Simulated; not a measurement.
# C5H10O2 (pivalic acid) at 6 levels

Aim: a comparison of 6 runs (BHLYP/6-31G*, PBE/6-31G*, PBE0/6-31G*, SVWN5/6-31G*, MP2/6-31G*, CCSD(T)/6-31G*) of C5H10O2 (pivalic acid). 

Program for the calculation: unnamed code.

31 further runs of the same task are left out: 31 set aside as unsound or not needed. Runs told in other sessions of the task aren't counted.

**1. The molecule**

C5H10O2: 17 atoms, total charge 0, spin state singlet. SMILES: `CC(C)(C)C(=O)O`. The C4–H14 distance was set to 1.421 Å, away from the relaxed value.

Bond lengths: C1–C2 1.531 Å, C2–C3 1.522 Å, C2–C4 1.531 Å, C2–C5 1.518 Å, C5–O6 1.201 Å, C5–O7 1.347 Å, C1–H8 1.093 Å, C1–H9 1.093 Å, C1–H10 1.091 Å, C3–H11 1.091 Å, C3–H12 1.093 Å, C3–H13 1.091 Å, C4–H15 1.091 Å, C4–H16 1.093 Å, O7–H17 0.967 Å. Some angles: C1–C2–C3 110.3°, C1–C2–C4 109.8°, C1–C2–C5 108.7°, C3–C2–C4 110.3°, C3–C2–C5 109.0°, C4–C2–C5 108.8°, C2–C5–O6 125.9°, C2–C5–O7 112.4°, O6–C5–O7 121.7°, C2–C1–H8 109.3°. A long bond or contact: C4–H14 1.421 Å.

**2. A single-point energy at BHLYP/6-31G(d) (spherical functions) (run 1)**

job.yaml reads:

```yaml
crystal:
  periodic: [false, false, false]
  atoms:
    - {symbol: C, position_ang: [0.912236, 0.103104, 1.106432]}
    - {symbol: C, position_ang: [0.007186, 0.211834, -0.123528]}
    - {symbol: C, position_ang: [0.658476, -0.467686, -1.318968]}
    - {symbol: C, position_ang: [-1.351754, -0.427036, 0.174382]}
    - {symbol: C, position_ang: [-0.203834, 1.679994, -0.445238]}
    - {symbol: O, position_ang: [0.093356, 2.226124, -1.473018]}
    - {symbol: O, position_ang: [-0.781004, 2.349274, 0.571252]}
    - {symbol: H, position_ang: [1.083436, -0.951046, 1.337912]}
    - {symbol: H, position_ang: [1.883616, 0.569364, 0.924282]}
    - {symbol: H, position_ang: [0.459366, 0.578264, 1.977332]}
    - {symbol: H, position_ang: [0.031976, -0.388246, -2.208598]}
    - {symbol: H, position_ang: [0.815116, -1.526046, -1.097578]}
    - {symbol: H, position_ang: [1.623296, -0.015626, -1.553438]}
    - {symbol: H, position_ang: [-1.170950, -1.807300, 0.457730]}
    - {symbol: H, position_ang: [-1.832184, 0.041444, 1.034042]}
    - {symbol: H, position_ang: [-2.023164, -0.345196, -0.683918]}
    - {symbol: H, position_ang: [-0.872754, 3.265164, 0.274702]}
basis:
  gaussian:
    orbitals: 6-31G_st_-spherical.json
accuracy: high
hamiltonian:
  xc: {name: BHLYP}
output: {orbitals: {seedname: orbitals}}
```

The basis set 6-31G* is read from a file made from the Basis Set Exchange's data (not shown).

Started as:

```bash
dft run job.yaml --threads 1 --pin off --max-ram 3480MiB --events-out events.jsonl --progress --plain --runs-dir runs
```

Log:

```text
Warning: RAYON_NUM_THREADS=1 ignored (pool sized by the plan → 1); use --threads N
Functional definition: BHLYP
  name "BHLYP"
  parameter a = 0.5
  exchange = (1 - a)*b88_x + a*exact_x
  correlation = lyp_c
3001 factors; integrals over basis functions are off by at most 3.5e-9 eV
mean field evaluation 1: about -9429.1559 eV, gradient 5.9e1 eV
mean field evaluation 2: about -9429.7696 eV, gradient 5.9e1 eV
mean field evaluation 4: about -9436.2344 eV, gradient 3.1e0 eV
mean field evaluation 8: about -9436.2527 eV, gradient 1.7e-1 eV
mean field evaluation 16: about -9436.2528 eV, gradient 9.8e-5 eV
mean field -9436.25281418 eV, -346.7758947991 hartree, gradient 4.0e-8 eV, S^2 0.000000; 0 other end points of the search recorded, 0 dependent functions left out
reference -9436.25284123 eV, -346.7758957935 hartree; 28, 28 occupied and 90, 90 virtual orbitals, 3001 factors
Total energy: -9436.25284123 eV, -346.7758957935 hartree
```

Wall time 11 s (1 thread of Intel Xeon Platinum 8559C (Emerald Rapids), shared host); peak memory 0.57 GiB.

**3. The energy at PBE/6-31G(d) (spherical functions) (run 2)**

input.yaml reads:

```yaml
crystal:
  periodic: [false, false, false]
  atoms:
    - {symbol: C, position_ang: [0.912236, 0.103104, 1.106432]}
    - {symbol: C, position_ang: [0.007186, 0.211834, -0.123528]}
    - {symbol: C, position_ang: [0.658476, -0.467686, -1.318968]}
    - {symbol: C, position_ang: [-1.351754, -0.427036, 0.174382]}
    - {symbol: C, position_ang: [-0.203834, 1.679994, -0.445238]}
    - {symbol: O, position_ang: [0.093356, 2.226124, -1.473018]}
    - {symbol: O, position_ang: [-0.781004, 2.349274, 0.571252]}
    - {symbol: H, position_ang: [1.083436, -0.951046, 1.337912]}
    - {symbol: H, position_ang: [1.883616, 0.569364, 0.924282]}
    - {symbol: H, position_ang: [0.459366, 0.578264, 1.977332]}
    - {symbol: H, position_ang: [0.031976, -0.388246, -2.208598]}
    - {symbol: H, position_ang: [0.815116, -1.526046, -1.097578]}
    - {symbol: H, position_ang: [1.623296, -0.015626, -1.553438]}
    - {symbol: H, position_ang: [-1.170950, -1.807300, 0.457730]}
    - {symbol: H, position_ang: [-1.832184, 0.041444, 1.034042]}
    - {symbol: H, position_ang: [-2.023164, -0.345196, -0.683918]}
    - {symbol: H, position_ang: [-0.872754, 3.265164, 0.274702]}
basis:
  gaussian:
    orbitals: 6-31G_st_-spherical.json
hamiltonian:
  xc: pbe
accuracy: high
output:
  orbitals: {seedname: orbitals}
```

The basis set 6-31G* is read from a file made from the Basis Set Exchange's data (not shown).

Started as:

```bash
dft run input.yaml --threads 1 --pin off --max-ram 3480MiB --events-out events.jsonl --progress --plain --runs-dir runs
```

Log:

```text
Warning: RAYON_NUM_THREADS=1 ignored (pool sized by the plan → 1); use --threads N
Functional definition: PBE
  name "PBE"
  parameter kappa = 0.804
  parameter beta = 0.06672455060314922
  exchange = pbe_x(kappa = kappa, mu = beta*pi^2/3)
  correlation = pbe_c(beta = beta)
3001 factors; integrals over basis functions are off by at most 3.5e-9 eV
mean field evaluation 1: about -9415.4268 eV, gradient 8.2e1 eV
mean field evaluation 2: about -9391.7972 eV, gradient 1.3e2 eV
mean field evaluation 4: about -9429.9104 eV, gradient 1.1e1 eV
mean field evaluation 8: about -9430.1150 eV, gradient 7.9e-1 eV
mean field evaluation 16: about -9430.1164 eV, gradient 1.1e-4 eV
mean field -9430.11639343 eV, -346.5503854959 hartree, gradient 4.0e-8 eV, S^2 0.000000; 0 other end points of the search recorded, 0 dependent functions left out
reference -9430.11639621 eV, -346.5503855981 hartree; 28, 28 occupied and 90, 90 virtual orbitals, 3001 factors
Total energy: -9430.11639621 eV, -346.5503855981 hartree
```

It took 9.6 s on 1 thread of Intel Xeon Platinum 8559C (Emerald Rapids), shared host; peak memory 0.45 GiB.

Run 3 isn't shown in full; the table further down has it.

**4. A single-point energy at SVWN5/6-31G(d) (spherical functions) (run 4)**

input.yaml: that of step 3 with these lines changed.

```diff
@@ -21,8 +21,5 @@
 basis:
-  gaussian:
-    orbitals: 6-31G_st_-spherical.json
-hamiltonian:
-  xc: pbe
+  gaussian: {orbitals: 6-31G_st_-spherical.json}
+hamiltonian: {xc: {name: SVWN5}}
 accuracy: high
-output:
-  orbitals: {seedname: orbitals}
+output: {orbitals: {seedname: orbitals}}
```

The basis set 6-31G* is read from a file made from the Basis Set Exchange's data (not shown).

Started as:

```bash
dft run input.yaml --threads 1 --pin off --max-ram 3480MiB --events-out events.jsonl --progress --plain --runs-dir runs
```

Log:

```text
Warning: RAYON_NUM_THREADS=1 ignored (pool sized by the plan → 1); use --threads N
Functional definition: SVWN5
  name "SVWN5"
  exchange = slater_x
  correlation = vwn5_c
3001 factors; integrals over basis functions are off by at most 3.5e-9 eV
mean field evaluation 1: about -9346.2462 eV, gradient 8.5e1 eV
mean field evaluation 2: about -9320.1469 eV, gradient 1.3e2 eV
mean field evaluation 4: about -9362.0831 eV, gradient 1.3e1 eV
mean field evaluation 8: about -9362.3768 eV, gradient 8.1e-1 eV
mean field evaluation 16: about -9362.3783 eV, gradient 1.2e-4 eV
mean field -9362.37829984 eV, -344.0610564711 hartree, gradient 7.0e-8 eV, S^2 0.000000; 0 other end points of the search recorded, 0 dependent functions left out
reference -9362.37830255 eV, -344.0610565708 hartree; 28, 28 occupied and 90, 90 virtual orbitals, 3001 factors
Total energy: -9362.37830255 eV, -344.0610565708 hartree
```

Run time: 6.6 s. Hardware: 1 thread of Intel Xeon Platinum 8559C (Emerald Rapids), shared host; peak memory 0.44 GiB.

Run 5 isn't shown in full; the table further down has it.

**5. The energy at CCSD(T)/6-31G(d) (spherical functions) (run 6)**

molecule.yaml reads:

```yaml
basis:
  gaussian:
    orbitals: 6-31G_st_-spherical.json
crystal:
  periodic: [false, false, false]
  atoms:
    - {symbol: C, position_ang: [0.912236, 0.103104, 1.106432]}
    - {symbol: C, position_ang: [0.007186, 0.211834, -0.123528]}
    - {symbol: C, position_ang: [0.658476, -0.467686, -1.318968]}
    - {symbol: C, position_ang: [-1.351754, -0.427036, 0.174382]}
    - {symbol: C, position_ang: [-0.203834, 1.679994, -0.445238]}
    - {symbol: O, position_ang: [0.093356, 2.226124, -1.473018]}
    - {symbol: O, position_ang: [-0.781004, 2.349274, 0.571252]}
    - {symbol: H, position_ang: [1.083436, -0.951046, 1.337912]}
    - {symbol: H, position_ang: [1.883616, 0.569364, 0.924282]}
    - {symbol: H, position_ang: [0.459366, 0.578264, 1.977332]}
    - {symbol: H, position_ang: [0.031976, -0.388246, -2.208598]}
    - {symbol: H, position_ang: [0.815116, -1.526046, -1.097578]}
    - {symbol: H, position_ang: [1.623296, -0.015626, -1.553438]}
    - {symbol: H, position_ang: [-1.170950, -1.807300, 0.457730]}
    - {symbol: H, position_ang: [-1.832184, 0.041444, 1.034042]}
    - {symbol: H, position_ang: [-2.023164, -0.345196, -0.683918]}
    - {symbol: H, position_ang: [-0.872754, 3.265164, 0.274702]}
correlation:
  method: ccsd_t
  frozen_orbitals: {C: 1, H: 0, O: 1}
accuracy: high
scf:
  omitted_lower_state_checks: [cluster_reference, increment]
```

The basis set 6-31G* is read from a file made from the Basis Set Exchange's data (not shown).

Started as:

```bash
dft run molecule.yaml --threads 1 --pin off --max-ram 3480MiB --events-out events.jsonl --progress --plain --runs-dir runs
```

Log, cut to the lines that bear on the results:

```text
Warning: RAYON_NUM_THREADS=1 ignored (pool sized by the plan → 1); use --threads N
Functional definition: HF
  name "HF"
[...]
3001 factors; integrals over basis functions are off by at most 3.5e-9 eV
[...]
mean field -9384.35743097 eV, -344.8687746421 hartree, gradient 1.9e-8 eV, S^2 0.000000; 0 other end points of the search recorded, 0 dependent functions left out
7 core orbitals not correlated: weight in the atoms' cores, before any rotation towards them, 1.000 or more for the frozen orbitals, at most 0.000 for the correlated occupied ones
reference -9384.35743097 eV, -344.8687746421 hartree; 21, 21 occupied and 90, 90 virtual orbitals, 3001 factors
second order -27.27206518 eV of doubles, -0.00000000 eV of singles
cycle   1  -27.87524271 eV  change   -6.0e-1 eV  update   1.3e-1
[...]
cycle  21  -28.86826632 eV  change  -1.3e-10 eV  update   5.2e-9
perturbative correction -0.88458549 eV, -0.0325079171 hartree
Total energy: -9414.11028278 eV, -345.9621717789 hartree
Checks for a lower state left out: cluster_reference, increment
```

Run time: 68 s. Hardware: 1 thread of Intel Xeon Platinum 8559C (Emerald Rapids), shared host; peak memory 1.4 GiB.

**6. The series**

```
run                                 level  frozen core orbitals  energy (Eh)  HOMO energy (eV)  LUMO energy (eV)  HOMO–LUMO gap (eV)  wall time
  1    BHLYP/6-31G* (spherical functions)                     –  -346.775896             -9.22              1.67               10.89       11 s
  2      PBE/6-31G* (spherical functions)                     –  -346.550386             -5.92             -0.61                5.31      9.6 s
  3     PBE0/6-31G* (spherical functions)                     –  -346.584714             -7.63              0.45                8.08       10 s
  4    SVWN5/6-31G* (spherical functions)                     –  -344.061057             -6.08             -0.84                5.24      6.6 s
  5      MP2/6-31G* (spherical functions)                     7  -345.871005                 –                 –                   –      7.2 s
  6  CCSD(T)/6-31G* (spherical functions)                     7  -345.962172                 –                 –                   –       68 s
```

**7. Outcome**

| quantity | value |
| --- | --- |
| run 6: total energy | -345.96217 Eh |
| run 6: correlation energy (7 core orbitals frozen) | -1093.4 mEh |
| run 6: (T) correction | -32.51 mEh |
| run 6: T1 diagnostic | 0.013 |

In words: Over runs 1, 2, 3, 4 the HOMO–LUMO gap runs from 5.24 eV (SVWN5/6-31G*) to 10.89 eV (BHLYP/6-31G*). Totals of different functionals can't be ranked against each other. All runs together took 1.9 min, the longest 68 s.
